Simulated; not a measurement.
# Cd3TeSe2: one candidate of a structure search

Where does this trial cell of Cd3TeSe2 go when cell and atoms are let free?

Program: an electronic-structure code. Level of theory: DFT PBE, scalar-relativistic, plane waves, PAW. These are calculated values, not measurements.

### 1 The starting structure

Symmetry: I-4m2, No. 119, tetragonal system. The conventional cell has a = 4.252 Å, b = 4.252 Å, c = 18.040 Å, α = 90.00°, β = 90.00°, γ = 90.00°. Cd (site symmetry 2mm) is surrounded by 2 Te at 2.60 Å and 2 Se at 2.60 Å. Cd (site symmetry -4m2) has 4 Se at 2.60 Å as nearest neighbours. Te (site symmetry -4m2) has 4 Cd at 2.60 Å as nearest neighbours. Se (site symmetry 2mm) is surrounded by 4 Cd at 2.60 Å.

Coordinates:

```cif
data_structure
_symmetry_space_group_name_H-M 'P 1'
_symmetry_Int_Tables_number 1
_cell_length_a 9.5078
_cell_length_b 9.5078
_cell_length_c 9.5078
_cell_angle_alpha 154.158
_cell_angle_beta 154.158
_cell_angle_gamma 36.870
_cell_volume 163.08
loop_
_atom_site_label
_atom_site_type_symbol
_atom_site_fract_x
_atom_site_fract_y
_atom_site_fract_z
_atom_site_occupancy
Cd1 Cd 0.83333 0.83333 0.00000 1
Cd2 Cd 0.50000 0.50000 0.00000 1
Cd3 Cd 0.16667 0.16667 0.00000 1
Te1 Te 0.75000 0.25000 0.50000 1
Se1 Se 0.41667 0.91667 0.50000 1
Se2 Se 0.08333 0.58333 0.50000 1
```

The start is an ordering of an alloy on its end members' structure types: elements ordered on the sites of the CdSe type, Se/Te on Se (I-4m2, No. 119).

### 2 The guess as it stands, on a coarse mesh

Input file input.yaml:

```yaml
crystal:
  lattice:
    - [-2.12600806, 2.12600806, 9.01988828]
    - [2.12600806, -2.12600806, 9.01988828]
    - [2.12600806, 2.12600806, -9.01988828]
  atoms:
    - { symbol: Cd, position: [0.83333333, 0.83333333, 0.0] }
    - { symbol: Cd, position: [0.5, 0.5, 0.0] }
    - { symbol: Cd, position: [0.16666667, 0.16666667, 0.0] }
    - { symbol: Te, position: [0.75, 0.25, 0.5] }
    - { symbol: Se, position: [0.41666667, 0.91666667, 0.5] }
    - { symbol: Se, position: [0.08333333, 0.58333333, 0.5] }
basis:
  ecutwfc: 420
kpoints:
  mp_grid: { grid: [6, 6, 6] }
hamiltonian:
  xc: pbe
scf:
  occupations: { method: gaussian, width: 0.1 }
  lower_state_search: "off"
output:
  forces: true
  stress: true
  eigenvalues: true
```

Launch:

```sh
$ dft run input.yaml --threads 1 --pin off --max-ram 2560MiB --backend cpu --events-out ev --progress --plain --runs-dir out
```

What it wrote, cut to the lines that bear on the results:

```text
[...]
SCF converged after 7 iterations
Free energy (F): -42683.960118 eV
[...]
E sigma→0 (E₀):  -42683.960118 eV
Fermi energy:    9.473571 eV
[...]
--- Forces (eV/Å), atoms counted from 1 ---
  atom   1  Cd    -0.00000000     0.00000000     1.23788376
  atom   2  Cd    -0.00000000     0.00000000     0.00000000
  atom   3  Cd    -0.00000000    -0.00000000    -1.23788376
  atom   4  Te     0.00000000     0.00000000     0.00000000
  atom   5  Se     0.00000000     0.00000000     0.15957576
  atom   6  Se     0.00000000     0.00000000    -0.15957576
[...]
--- Stress (GPa, compression-positive) ---
        9.995236       0.000000       0.000000
        0.000000       9.995236      -0.000000
        0.000000       0.000000       9.756466
  P = ⅓ Tr σ = 9.9156 GPa (99.156 kbar)
--- Band table (eV; the first three rows and the last of 30) ---
[...]
```

It took 12 s on 1 thread of Intel Xeon 6975P-C (Granite Rapids), shared host; peak memory 0.58 GiB.

From the probe: pressure 9.9 GPa, largest force 1.24 eV/Å, gap on this mesh 0.87 eV. A cheap, loose relaxation comes first.

### 3 Rough relaxation on the coarse mesh

input.yaml, as its differences from that of step 2:

```diff
@@ -25 +25,6 @@
   eigenvalues: true
+relax:
+  adjacent_minimum: "off"
+  f_tol: 0.04
+  max_steps: 70
+  cell: { stress_tol: 0.4 }
```

Launch:

```sh
$ dft run input.yaml --threads 1 --pin off --max-ram 2560MiB --backend cpu --events-out ev --progress --plain --runs-dir out
```

What it wrote:

```text
Warning: RAYON_NUM_THREADS=1 ignored (pool sized by the plan → 1); use --threads N
basis.fft_grid_basis auto: the FFT boxes are laid along the combinations [[1, 0, 1], [0, 1, 1], [0, 0, 1]] of the cell's own vectors, 4.252, 4.252 and 9.508 Å long. The dense box has 30×30×64 points. Along the cell's own vectors, as sized, it would have 64×64×64, 4.55 times as many. Of the 8 symmetry operations that the crystal satisfies within crystal.symmetry.tolerance (time reversal apart; of a slab, those that keep its plane) the dense box along the cell's own vectors carries 8, and the one as laid loses 6 of those. basis.fft_grid_basis: typed keeps the cell's own vectors: state it where this run's energies or levels are differenced outside the engine with another run's, or held beside a run that keeps those vectors.
Engine: dft, x86_64-unknown-linux-gnu
Pseudopotentials: kind: paw
Pseudopotential: Cd, paw, valence charge 20, recommended cutoff 420 eV (normal), Cd.paw
Pseudopotential: Te, paw, valence charge 16, recommended cutoff 420 eV (normal), Te.paw
Pseudopotential: Se, paw, valence charge 16, recommended cutoff 420 eV (normal), Se.paw
Functional definition: PBE
  parameter kappa = 0.804
  parameter beta = 0.06672455060314922
  exchange = pbe_x(kappa = kappa, mu = beta*pi^2/3)
  correlation = pbe_c(beta = beta)
Crystal: 6 atoms, lattice volume = 163.076 Å³
Basis set: ecut = 420 eV, 3183 PW (Γ), FFT grids on a1+a3, a2+a3, a3, exchange–correlation on 60×60×128 points (8 copies of the dense FFT grid, shifted against one another)
Bands: 65, of which v1, the nominal top of the filled ones, is band 54 counted from 1 (53 counted from 0)
Symmetry: 8 space group operations
Space group: I-4m2 (ITA 119), of the structure as read, at distance tolerance 5.5e-5 Å
k-points: 30 of 216 (time reversal used)
Non-local potential: Cd, projectors of the file, l = 0: 3, l = 1: 2, l = 2: 2, l = 3: 1
Non-local potential: Te, projectors of the file, l = 0: 2, l = 1: 2, l = 2: 2, l = 3: 2
Non-local potential: Se, projectors of the file, l = 0: 2, l = 1: 2, l = 2: 3, l = 3: 1
PAW form: soft (Blöchl's): semilocal exchange-correlation on the pseudo side does not see the compensation charge
PAW one-centre angular grid: Cd, 590 points (default); XC on 64 Gauss nodes
PAW one-centre angular grid: Te, 590 points (default); XC on 64 Gauss nodes
PAW one-centre angular grid: Se, 590 points (default); XC on 64 Gauss nodes
Initial density: superposition of atomic densities (neutral atoms: chi_scale 0, normalization atom), corrected by the library's trained network
Initial wavefunctions: pseudopotential atomic-orbital guess
Functional: x = pbe(κ = 0.804, μ = 0.2195149727645171), c = pbe(β = 0.06672455060314922)
SCF iter   1: F=—  HF=-42683.958838 eV  |F-HF|=—  |Δ(HF+E_count)|=         —  Δρ=1.05e-3  dr2=3.20e-3  ethr=1.77e-3  ⟨swp⟩=6.6  Hψ=7223  notcnv=0  defer=10
preconditioner: auto → Resta (q_TF=auto, 2.547 Å⁻¹)  ε∞=4.1  [insulator: Δε(μ)=0.870 eV  Ē_g=12.112 eV  σ=0.100 eV  W_gap=1.00  n_scr=50 (ndim 8)  ℏωp=21.4 eV  f_vac=0.170  D(μ)=0.00/eV (n_scr^D=0)  ε∞_Penn≈4.1]
SCF iter   2: F=—  HF=-42683.960098 eV  |F-HF|=—  |Δ(HF+E_count)|=   1.26e-3  Δρ=5.56e-4  dr2=1.03e-3  ethr=2.96e-6  ⟨swp⟩=3.1  Hψ=3492  notcnv=0  defer=16
SCF iter   3: F=—  HF=-42683.959992 eV  |F-HF|=—  |Δ(HF+E_count)|=   1.06e-4  Δρ=2.45e-4  dr2=1.05e-4  ethr=9.54e-7  ⟨swp⟩=2.0  Hψ=2601  notcnv=0  defer=16
SCF iter   4: F=—  HF=-42683.960027 eV  |F-HF|=—  |Δ(HF+E_count)|=   3.57e-5  Δρ=1.04e-4  dr2=2.11e-5  ethr=9.74e-8  ⟨swp⟩=2.0  Hψ=2570  notcnv=0  defer=16
SCF iter   5: F=—  HF=-42683.960114 eV  |F-HF|=—  |Δ(HF+E_count)|=   8.63e-5  Δρ=4.11e-5  dr2=3.39e-6  ethr=1.95e-8  ⟨swp⟩=2.0  Hψ=3057  notcnv=0  defer=16
SCF iter   6: F=—  HF=-42683.960118 eV  |F-HF|=—  |Δ(HF+E_count)|=   4.01e-6  Δρ=1.15e-5  dr2=2.86e-7  ethr=3.14e-9  ⟨swp⟩=2.0  Hψ=3080  notcnv=0  defer=16
SCF iter   7: F=-42683.960118 eV  HF=-42683.960118 eV  |F-HF|=3.20e-8  |Δ(HF+E_count)|=   3.86e-7  Δρ=4.28e-6  dr2=4.72e-8  ethr=9.26e-11  ⟨swp⟩=10.7  Hψ=9096  notcnv=0
SCF 1 converged in 7 iterations: F = -42683.960118 eV  dr2 = 4.72e-8
relax step   1: F+E_penalty+E_count = -42683.96011803 eV  Δ(F+E_penalty+E_count) = +0.000e0 eV  max|allowed force component| = 1.238e0 eV/Å  Δτ_max = 0.0000 Å  P = +9.916 GPa  Ω = 163.076 Å³  (7 SCF iters, dr2 threshold 1.00e-7 eV, accepted)
Crystal: 6 atoms, lattice volume = 187.903 Å³
Basis set: ecut = 420 eV, 3679 PW (Γ), FFT grids on a1+a3, a2+a3, a3, exchange–correlation on 60×60×128 points (8 copies of the dense FFT grid, shifted against one another)
Initial density: handed on by an earlier stage of this run
Initial wavefunctions: those handed on with the density
iter 1 solved again at ethr=1.95e-4 eV; its pass at ethr=3.10e-3 eV (dr2=2.11e-1 eV) is discarded
SCF iter   1: F=—  HF=-42684.907222 eV  |F-HF|=—  |Δ(HF+E_count)|=         —  Δρ=1.17e-2  dr2=2.10e-1  ethr=1.95e-4  ⟨swp⟩=1.6  Hψ=11150  notcnv=0
preconditioner: auto → Resta (q_TF=auto, 2.488 Å⁻¹)  ε∞=4.0  [insulator: Δε(μ)=0.325 eV  Ē_g=11.488 eV  σ=0.100 eV  W_gap=0.97  n_scr=50 (ndim 8)  ℏωp=19.9 eV  f_vac=0.219  D(μ)=0.01/eV (n_scr^D=0)  ε∞_Penn≈4.0]
SCF iter   2: F=—  HF=-42684.850443 eV  |F-HF|=—  |Δ(HF+E_count)|=   5.68e-2  Δρ=5.18e-3  dr2=3.69e-2  ethr=1.94e-4  ⟨swp⟩=2.1  Hψ=2945  notcnv=0
SCF iter   3: F=—  HF=-42684.845036 eV  |F-HF|=—  |Δ(HF+E_count)|=   5.41e-3  Δρ=1.06e-3  dr2=2.46e-3  ethr=3.42e-5  ⟨swp⟩=2.1  Hψ=3822  notcnv=0
SCF iter   4: F=—  HF=-42684.846430 eV  |F-HF|=—  |Δ(HF+E_count)|=   1.39e-3  Δρ=4.73e-4  dr2=5.84e-4  ethr=2.28e-6  ⟨swp⟩=2.0  Hψ=3232  notcnv=0
SCF iter   5: F=—  HF=-42684.846590 eV  |F-HF|=—  |Δ(HF+E_count)|=   1.60e-4  Δρ=1.68e-4  dr2=9.98e-5  ethr=5.40e-7  ⟨swp⟩=2.0  Hψ=3244  notcnv=0
SCF iter   6: F=—  HF=-42684.846722 eV  |F-HF|=—  |Δ(HF+E_count)|=   1.32e-4  Δρ=7.28e-5  dr2=1.38e-5  ethr=9.24e-8  ⟨swp⟩=2.0  Hψ=2868  notcnv=0
SCF iter   7: F=—  HF=-42684.846752 eV  |F-HF|=—  |Δ(HF+E_count)|=   3.07e-5  Δρ=2.16e-5  dr2=7.93e-7  ethr=1.28e-8  ⟨swp⟩=2.0  Hψ=3267  notcnv=0
SCF iter   8: F=-42684.846754 eV  HF=-42684.846753 eV  |F-HF|=2.93e-7  |Δ(HF+E_count)|=   8.20e-7  Δρ=1.02e-5  dr2=1.95e-7  ethr=5.56e-10  ⟨swp⟩=8.2  Hψ=10278  notcnv=0
SCF 2 converged in 8 iterations: F = -42684.846754 eV  dr2 = 1.95e-7
relax step   2: F+E_penalty+E_count = -42684.84675361 eV  Δ(F+E_penalty+E_count) = -8.866e-1 eV  max|allowed force component| = 1.842e-1 eV/Å  Δτ_max = 0.1701 Å  P = +0.672 GPa  Ω = 187.903 Å³  energy of the carried Pulay correction = -5.359e-3 eV  (8 SCF iters, dr2 threshold 6.00e-7 eV, accepted)
Crystal: 6 atoms, lattice volume = 190.386 Å³
Basis set: ecut = 420 eV, 3759 PW (Γ), FFT grids on a1+a3, a2+a3, a3, exchange–correlation on 60×60×128 points (8 copies of the dense FFT grid, shifted against one another)
iter 1 solved again at ethr=3.91e-6 eV; its pass at ethr=3.10e-3 eV (dr2=4.22e-3 eV) is discarded
SCF iter   1: F=—  HF=-42684.858579 eV  |F-HF|=—  |Δ(HF+E_count)|=         —  Δρ=1.41e-3  dr2=4.07e-3  ethr=3.91e-6  ⟨swp⟩=2.0  Hψ=10030  notcnv=0
preconditioner: auto → Resta (q_TF=auto, 2.482 Å⁻¹)  ε∞=4.0  [insulator: Δε(μ)=0.381 eV  Ē_g=11.416 eV  σ=0.100 eV  W_gap=0.99  n_scr=50 (ndim 8)  ℏωp=19.8 eV  f_vac=0.212  D(μ)=0.00/eV (n_scr^D=0)  ε∞_Penn≈4.0]
SCF iter   2: F=—  HF=-42684.857510 eV  |F-HF|=—  |Δ(HF+E_count)|=   1.07e-3  Δρ=6.71e-4  dr2=7.48e-4  ethr=3.77e-6  ⟨swp⟩=2.4  Hψ=2510  notcnv=0
SCF iter   3: F=—  HF=-42684.857376 eV  |F-HF|=—  |Δ(HF+E_count)|=   1.34e-4  Δρ=1.73e-4  dr2=7.96e-5  ethr=6.92e-7  ⟨swp⟩=2.2  Hψ=3309  notcnv=0
SCF iter   4: F=—  HF=-42684.857380 eV  |F-HF|=—  |Δ(HF+E_count)|=   4.23e-6  Δρ=6.43e-5  dr2=1.49e-5  ethr=7.37e-8  ⟨swp⟩=2.0  Hψ=3210  notcnv=0
SCF iter   5: F=—  HF=-42684.857382 eV  |F-HF|=—  |Δ(HF+E_count)|=   1.85e-6  Δρ=2.75e-5  dr2=1.21e-6  ethr=1.38e-8  ⟨swp⟩=2.0  Hψ=3292  notcnv=0
SCF iter   6: F=-42684.857384 eV  HF=-42684.857384 eV  |F-HF|=2.29e-7  |Δ(HF+E_count)|=   1.83e-6  Δρ=7.40e-6  dr2=1.65e-7  ethr=5.56e-10  ⟨swp⟩=7.4  Hψ=8748  notcnv=0
SCF 3 converged in 6 iterations: F = -42684.857384 eV  dr2 = 1.65e-7
relax step   3: F+E_penalty+E_count = -42684.85738389 eV  Δ(F+E_penalty+E_count) = -1.063e-2 eV  max|allowed force component| = 2.024e-2 eV/Å  Δτ_max = 0.0250 Å  P = +0.117 GPa  Ω = 190.386 Å³  energy of the carried Pulay correction = -5.830e-3 eV  (6 SCF iters, dr2 threshold 6.00e-7 eV, accepted)
Basis set: ecut = 420 eV, 3759 PW (Γ), FFT grids on a1+a3, a2+a3, a3, exchange–correlation on 60×60×144 points (8 copies of the dense FFT grid, shifted against one another)
Initial wavefunctions: pseudopotential atomic-orbital guess (no wavefunctions were taken with the density)
iter 1 solved again at ethr=2.82e-7 eV; its pass at ethr=3.10e-3 eV (dr2=3.04e-4 eV) is discarded
SCF iter   1: F=—  HF=-42684.828521 eV  |F-HF|=—  |Δ(HF+E_count)|=         —  Δρ=8.42e-4  dr2=5.57e-5  ethr=2.82e-7  ⟨swp⟩=3.4  Hψ=11885  notcnv=0
preconditioner: auto → Resta (q_TF=auto, 2.482 Å⁻¹)  ε∞=4.0  [insulator: Δε(μ)=0.396 eV  Ē_g=11.423 eV  σ=0.100 eV  W_gap=0.99  n_scr=50 (ndim 8)  ℏωp=19.8 eV  f_vac=0.211  D(μ)=0.00/eV (n_scr^D=0)  ε∞_Penn≈4.0]
SCF iter   2: F=—  HF=-42684.852761 eV  |F-HF|=—  |Δ(HF+E_count)|=   2.42e-2  Δρ=4.24e-4  dr2=1.12e-5  ethr=5.16e-8  ⟨swp⟩=2.0  Hψ=2761  notcnv=0
SCF iter   3: F=—  HF=-42684.861402 eV  |F-HF|=—  |Δ(HF+E_count)|=   8.64e-3  Δρ=7.83e-5  dr2=9.97e-7  ethr=1.03e-8  ⟨swp⟩=3.3  Hψ=4177  notcnv=0
SCF iter   4: F=—  HF=-42684.861707 eV  |F-HF|=—  |Δ(HF+E_count)|=   3.05e-4  Δρ=1.31e-5  dr2=2.23e-7  ethr=9.23e-10  ⟨swp⟩=2.0  Hψ=3211  notcnv=0
SCF iter   5: F=—  HF=-42684.861713 eV  |F-HF|=—  |Δ(HF+E_count)|=   5.88e-6  Δρ=3.42e-6  dr2=5.30e-8  ethr=2.07e-10  ⟨swp⟩=2.0  Hψ=3207  notcnv=0
SCF iter   6: F=—  HF=-42684.861713 eV  |F-HF|=—  |Δ(HF+E_count)|=   8.55e-8  Δρ=1.10e-6  dr2=4.94e-9  ethr=4.91e-11  ⟨swp⟩=2.0  Hψ=2753  notcnv=0
SCF iter   7: F=-42684.861713 eV  HF=-42684.861713 eV  |F-HF|=6.26e-10  |Δ(HF+E_count)|=   1.05e-8  Δρ=3.55e-7  dr2=3.78e-10  ethr=3.56e-12  ⟨swp⟩=4.9  Hψ=6123  notcnv=0
SCF 4 converged in 7 iterations: F = -42684.861713 eV  dr2 = 3.78e-10
relax step   4: F+E_penalty+E_count = -42684.86171322 eV  Δ(F+E_penalty+E_count) = -4.329e-3 eV  max|allowed force component| = 2.023e-2 eV/Å  Δτ_max = 0.0000 Å  P = +0.105 GPa  Ω = 190.386 Å³  stress off target by 1.22e-1 GPa  SCF on the basis re-selected at this cell (its energy is not comparable with the rows above)  (7 SCF iters)
basis re-selected at this cell: Δ(F+E_penalty+E_count) = -4.329e-3 eV, ΔP = -0.012 GPa vs the last step (what re-selecting the basis moved, of the pressure what is left beyond the Pulay correction that the steps carried, after the strain that the cell walked since its last selection, with what the two solves' SCF thresholds leave and, on support functions, any second-order correction that the steps lacked; it is no measure of the basis error at this ecutwfc). The dense FFT grid was sized anew with the basis: this SCF ran on 30×30×72 points, the steps before it on 30×30×64, so part of this shift can come from that change (see relax.cell in the input reference). This SCF's stress stands 1.22e-1 GPa from its target on what of the cell is left free (relax.cell.stress_tol is 4.00e-1 GPa) and its largest allowed force component is 2.02e-2 eV/Å (relax.f_tol is 4.00e-2 eV/Å): within both
SCF converged after 7 iterations
Free energy (F): -42684.861713 eV
Harris-Foulkes:  -42684.861713 eV  (|F-HF|=6.26e-10)
Internal energy: -42684.861694 eV  (E = F + TS)
E sigma→0 (E₀):  -42684.861704 eV
Entropy (-TS):   -0.000019 eV (-0.003 meV/atom)
Fermi energy:    7.015796 eV
--- Per-component energies (eV) ---
  E_band       = -2637.749422
  E_kinetic    = 1930.144069
  E_local      = -18652.722868  (includes V_loc(G=0)·N_el)
  E_nonlocal   = -1400.894644
  E_hartree    = 9006.798406
  E_xc         = -861.514495
  E_vxc        = -963.430007  (∫ρ·V_xc dr)
  E_paw        = -20735.947895  (= ΣΔE_a)
  E_vpaw       = -1564.441494  (= ΣTr[D̂ρ^β])
  E_aug_tail   = -0.001371  (compensation charges beyond the density's cutoff)
  E_ewald      = -11970.722895
  E_smearing   = -0.000019  (= −TS)
  E_closure    = 0.000000  (closes the sum)
  Σ components = -42684.861713   (vs F -42684.861713, Δ=0.00e0)
--- Forces (eV/Å), atoms counted from 1 ---
  atom   1  Cd    -0.00000000     0.00000000    -0.01444963
  atom   2  Cd    -0.00000000    -0.00000000     0.00000000
  atom   3  Cd    -0.00000000    -0.00000000     0.01444963
  atom   4  Te     0.00000000     0.00000000     0.00000000
  atom   5  Se     0.00000000    -0.00000000     0.02023181
  atom   6  Se     0.00000000     0.00000000    -0.02023181
  max |Σ_I F_I| component: 7.21e-18 eV/Å
--- Stress (GPa, compression-positive) ---
        0.121767       0.000000       0.000000
        0.000000       0.121767       0.000000
        0.000000       0.000000       0.072675
  P = ⅓ Tr σ = 0.1054 GPa (1.054 kbar)
--- Band table (eV; the first three rows and the last of 30) ---
  k-point 0: bands = ["-94.9943", "-94.9943", "-94.9515", "-56.0736", "-56.0736", "-56.0576", "-56.0576", "-56.0476", "-56.0476", "-56.0286", "-56.0153", "-56.0153", "-39.9757", "-39.9757", "-39.9728", "-39.9728", "-39.9667", "-39.9667", "-39.9652", "-39.9652", "-39.9604", "-39.9604", "-28.9078", "-28.9078", "-28.9078", "-28.8860", "-28.8790", "-5.5695", "-5.3421", "-3.7338", "-1.1637", "-1.1637", "-1.1586", "-1.0425", "-1.0425", "-1.0070", "-1.0070", "-0.9970", "-0.9874", "-0.8922", "-0.8866", "-0.8700", "-0.8250", "-0.7545", "-0.7413", "3.3986", "3.6570", "5.1516", "5.1516", "5.5516", "5.5516", "6.7046", "6.8094", "6.8094", "7.2003", "9.9898", "10.0344", "10.2349", "10.3392", "12.2001", "12.2001", "12.2102", "14.3139", "14.3412", "14.6776"]
  k-point 1: bands = ["-94.9943", "-94.9943", "-94.9515", "-56.0736", "-56.0736", "-56.0576", "-56.0576", "-56.0476", "-56.0476", "-56.0286", "-56.0153", "-56.0153", "-39.9757", "-39.9756", "-39.9728", "-39.9728", "-39.9667", "-39.9667", "-39.9652", "-39.9652", "-39.9604", "-39.9604", "-28.9078", "-28.9078", "-28.9077", "-28.8857", "-28.8791", "-5.4890", "-5.3200", "-3.6682", "-1.1214", "-1.1179", "-1.0919", "-1.0622", "-1.0605", "-1.0417", "-1.0319", "-0.9342", "-0.9285", "-0.8975", "-0.8773", "-0.8738", "-0.8383", "-0.6422", "-0.6368", "3.1472", "3.3297", "4.7123", "4.9628", "5.0378", "5.4472", "5.7465", "6.2073", "6.2727", "8.9651", "10.4716", "10.5050", "11.1786", "11.2546", "11.5800", "12.5165", "12.7320", "13.0030", "13.1434", "14.5867"]
  k-point 2: bands = ["-94.9943", "-94.9943", "-94.9515", "-56.0736", "-56.0736", "-56.0576", "-56.0576", "-56.0476", "-56.0476", "-56.0286", "-56.0153", "-56.0153", "-39.9756", "-39.9756", "-39.9728", "-39.9728", "-39.9668", "-39.9667", "-39.9653", "-39.9652", "-39.9604", "-39.9604", "-28.9079", "-28.9079", "-28.9074", "-28.8851", "-28.8793", "-5.3320", "-5.2772", "-3.5362", "-1.0685", "-1.0533", "-1.0401", "-1.0289", "-1.0075", "-1.0057", "-0.9882", "-0.9155", "-0.9024", "-0.8852", "-0.8639", "-0.8447", "-0.7621", "-0.5278", "-0.4451", "2.9294", "2.9417", "3.5101", "4.3273", "4.4247", "5.3438", "5.4136", "5.5767", "5.6217", "10.0633", "10.1129", "10.1338", "10.3881", "11.9432", "12.0793", "13.8235", "13.8569", "14.0898", "14.1358", "14.5670"]
  k-point 29: bands = ["-94.9943", "-94.9943", "-94.9515", "-56.0736", "-56.0736", "-56.0576", "-56.0576", "-56.0476", "-56.0476", "-56.0286", "-56.0153", "-56.0153", "-39.9757", "-39.9757", "-39.9728", "-39.9728", "-39.9667", "-39.9667", "-39.9652", "-39.9652", "-39.9604", "-39.9604", "-28.9078", "-28.9078", "-28.9078", "-28.8860", "-28.8790", "-5.5577", "-5.3559", "-3.7338", "-1.1294", "-1.1294", "-1.1122", "-1.1122", "-1.0924", "-1.0780", "-1.0049", "-0.9710", "-0.9710", "-0.9178", "-0.8791", "-0.8788", "-0.8697", "-0.8237", "-0.5247", "2.8345", "4.9445", "4.9707", "4.9707", "5.1347", "5.9797", "5.9797", "6.5191", "6.5191", "8.9538", "9.0406", "9.8926", "10.0335", "11.1214", "11.3192", "12.7816", "12.7816", "13.2577", "13.2577", "14.7113"]
--- Relaxed structure (3 steps of the walk, 3 accepted, 1 SCFs on fresh bases) ---
  F+E_penalty+E_count = -42684.86171322 eV   max|allowed force component| = 2.023e-2 eV/Å   (the final SCF, on the basis selected at the relaxed cell)
  cell:  # Å, volume = 190.3862 Å³
    - [-2.240942855350516, 2.240942855350516, 9.477940917916266]
    - [2.240942855350516, -2.240942855350516, 9.477940917916266]
    - [2.240942855350516, 2.240942855350516, -9.477940917916266]
  atoms:
    - { symbol: Cd, position: [0.8413757353775786, 0.8413757353775786, 3.039508372432457e-36] }
    - { symbol: Cd, position: [0.5, 0.5, -3.1520646810594524e-35] }
    - { symbol: Cd, position: [0.15862426462242152, 0.15862426462242152, 1.5472994316620106e-34] }
    - { symbol: Te, position: [0.75, 0.25, 0.5] }
    - { symbol: Se, position: [0.4207460819904275, 0.9207460819904275, 0.5] }
    - { symbol: Se, position: [0.07925391800957254, 0.5792539180095726, 0.5] }
```

It took 61 s on 1 thread of Intel Xeon 6975P-C (Granite Rapids), shared host; peak memory 0.64 GiB.

The steps of the relaxation:

```
step  E - E(step 1) (eV/cell)  largest force component (eV/Å)  pressure (GPa)  volume (Å³)
   1                   0.0000                          1.2379            9.92       163.08
   2                  -0.8866                          0.1842            0.67       187.90
   3                  -0.8973                          0.0202            0.12       190.39
   4                  -0.9016                          0.0202            0.11       190.39
```

Step 1 is the start. Step 4 repeats the geometry before it on a plane-wave basis chosen anew for that cell, so its energy need not be comparable with the rows above.

Lengths and angles in the start's conventional setting:

|  | before | after | change |
| --- | --- | --- | --- |
| a (Å) | 4.252 | 4.482 | +5.4 % |
| b (Å) | 4.252 | 4.482 | +5.4 % |
| c (Å) | 18.040 | 18.956 | +5.1 % |
| volume (Å³/atom) | 27.18 | 31.73 | +16.7 % |
| shortest distance (Å) | 2.604 | 2.698 | +3.6 % |
| space group (0.01 Å) | I-4m2 | I-4m2 | same |

The run keeps the 8 symmetry operations of the start, so it could not have lowered the symmetry.

(Continued in part 2 of 2.)
